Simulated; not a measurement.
# C5H8 (spiropentane) at RPA@PBE/cc-pVDZ

What is the electronic atomisation energy of C5H8 (spiropentane) at RPA@PBE/cc-pVDZ? 

Program for the calculation: unnamed code.

24 further runs of the same task are left out: 24 set aside as unsound or not needed. Runs told in other sessions of the task aren't counted.

## (1) Starting point

C5H8: 13 atoms, total charge 0, spin state singlet. As SMILES, `C1CC12CC2`. The shape is that of a PBE0-D4/def2-TZVP optimisation.

Bond lengths: C1–C2 1.518 Å, C1–C3 1.473 Å, C2–C3 1.473 Å, C3–C4 1.473 Å, C3–C5 1.473 Å, C4–C5 1.518 Å, C1–H6 1.084 Å, C1–H7 1.084 Å, C2–H8 1.084 Å, C2–H9 1.084 Å, C4–H10 1.084 Å, C4–H11 1.084 Å, C5–H12 1.084 Å, C5–H13 1.084 Å. Some angles: C1–C2–C3 59.0°, C2–C1–C3 59.0°, C1–C3–C2 62.0°, C1–C3–C4 137.3°, C1–C3–C5 137.3°, C2–C3–C4 137.3°, C2–C3–C5 137.3°, C4–C3–C5 62.0°, C3–C4–C5 59.0°, C3–C5–C4 59.0°.

## (2) The energy at RPA@PBE/cc-pVDZ

molecule.yaml

```yaml
basis:
  gaussian:
    orbitals: cc-pVDZ
crystal:
  periodic: [false, false, false]
  atoms:
    - {symbol: C, position_ang: [-0.628060, 0.286420, 1.300910]}
    - {symbol: C, position_ang: [-1.017930, -0.940960, 0.497180]}
    - {symbol: C, position_ang: [0.000000, 0.000020, 0.000010]}
    - {symbol: C, position_ang: [1.364390, -0.073670, -0.549380]}
    - {symbol: C, position_ang: [0.281610, 0.728210, -1.248690]}
    - {symbol: H, position_ang: [-0.044530, 0.131660, 2.201560]}
    - {symbol: H, position_ang: [-1.346770, 1.096080, 1.360470]}
    - {symbol: H, position_ang: [-1.994280, -0.942410, 0.025600]}
    - {symbol: H, position_ang: [-0.692030, -1.906820, 0.866690]}
    - {symbol: H, position_ang: [1.684080, -0.998620, -1.016190]}
    - {symbol: H, position_ang: [2.153040, 0.477550, -0.049550]}
    - {symbol: H, position_ang: [-0.114270, 0.333180, -2.177600]}
    - {symbol: H, position_ang: [0.354750, 1.809360, -1.211000]}
total_charge: 0
hamiltonian:
  xc: pbe
correlation:
  method: rpa
  frozen_orbitals: {C: 1, H: 0}
accuracy: high
```

Started as:

```
$ dft run molecule.yaml --threads 1 --pin off --max-ram 3480MiB --events-out events.jsonl --progress --plain --runs-dir runs
```

What it wrote:

```text
Warning: RAYON_NUM_THREADS=1 ignored (pool sized by the plan → 1); use --threads N
Functional definition: PBE
  name "PBE"
  parameter kappa = 0.804
  parameter beta = 0.06672455060314922
  exchange = pbe_x(kappa = kappa, mu = beta*pi^2/3)
  correlation = pbe_c(beta = beta)
2686 factors; integrals over basis functions are off by at most 3.4e-9 eV
mean field evaluation 1: about -5294.4446 eV, gradient 6.6e1 eV
mean field evaluation 2: about -5294.4329 eV, gradient 6.6e1 eV
mean field evaluation 4: about -5306.1251 eV, gradient 1.1e1 eV
mean field evaluation 8: about -5306.4016 eV, gradient 6.9e-2 eV
mean field evaluation 16: about -5306.4016 eV, gradient 8.4e-7 eV
mean field -5306.40157337 eV, -195.0066610133 hartree, gradient 1.5e-8 eV, S^2 0.000000; 0 other end points of the search recorded, 0 dependent functions left out
5 core orbitals not correlated: weight in the atoms' cores, before any rotation towards them, 1.000 or more for the frozen orbitals, at most 0.000 for the correlated occupied ones
reference -5276.30402508 eV, -193.9005965143 hartree; 14, 14 occupied and 91, 91 virtual orbitals, 2686 factors
Total energy: -5306.67032313 eV, -195.0165373847 hartree
```

Wall time 17 s (1 thread of Arm Neoverse V2, shared host); peak memory 0.52 GiB.

## (3) The C atom, same level

input.yaml

```yaml
crystal:
  periodic: [false, false, false]
  atoms:
    - symbol: C
      position_ang: [0.000000, 0.000000, 0.000000]
basis:
  gaussian: {orbitals: cc-pVDZ}
magnetization: {spin_polarized: true, initial_magnetization: 2}
hamiltonian: {xc: {name: PBE}}
correlation: {method: rpa, frozen_orbitals: {C: 1}}
accuracy: high
```

Run the same way, it converges to -37.81749 Eh (log not shown).

## (4) The H atom at the same level

input.yaml

```yaml
crystal:
  periodic: [false, false, false]
  atoms:
    - {symbol: H, position_ang: [0.000000, 0.000000, 0.000000]}
basis:
  gaussian: {orbitals: cc-pVDZ}
magnetization: {spin_polarized: true, initial_magnetization: 1}
hamiltonian: {xc: pbe}
correlation: {method: rpa, frozen_orbitals: {H: 0}}
accuracy: high
```

Run the same way, it converges to -0.51276 Eh (log not shown).

## (5) Results

At RPA@PBE/cc-pVDZ, 5 core orbitals frozen:

```
                                  quantity          value
                    molecule: total energy  -195.01654 Eh
molecule: RPA correlation energy (valence)    -1115.9 mEh
                      C atom: total energy   -37.81749 Eh
  C atom: RPA correlation energy (valence)     -133.1 mEh
 C atom: ⟨S²⟩ of the reference determinant          2.002
                      H atom: total energy    -0.51276 Eh
            H atom: RPA correlation energy      -13.5 mEh
 H atom: ⟨S²⟩ of the reference determinant          0.750
             electronic atomisation energy      49.715 eV
```

In words: Taking the molecule apart into free atoms costs 49.71 eV (1146 kcal/mol), before zero-point energy and without spin-orbit coupling.
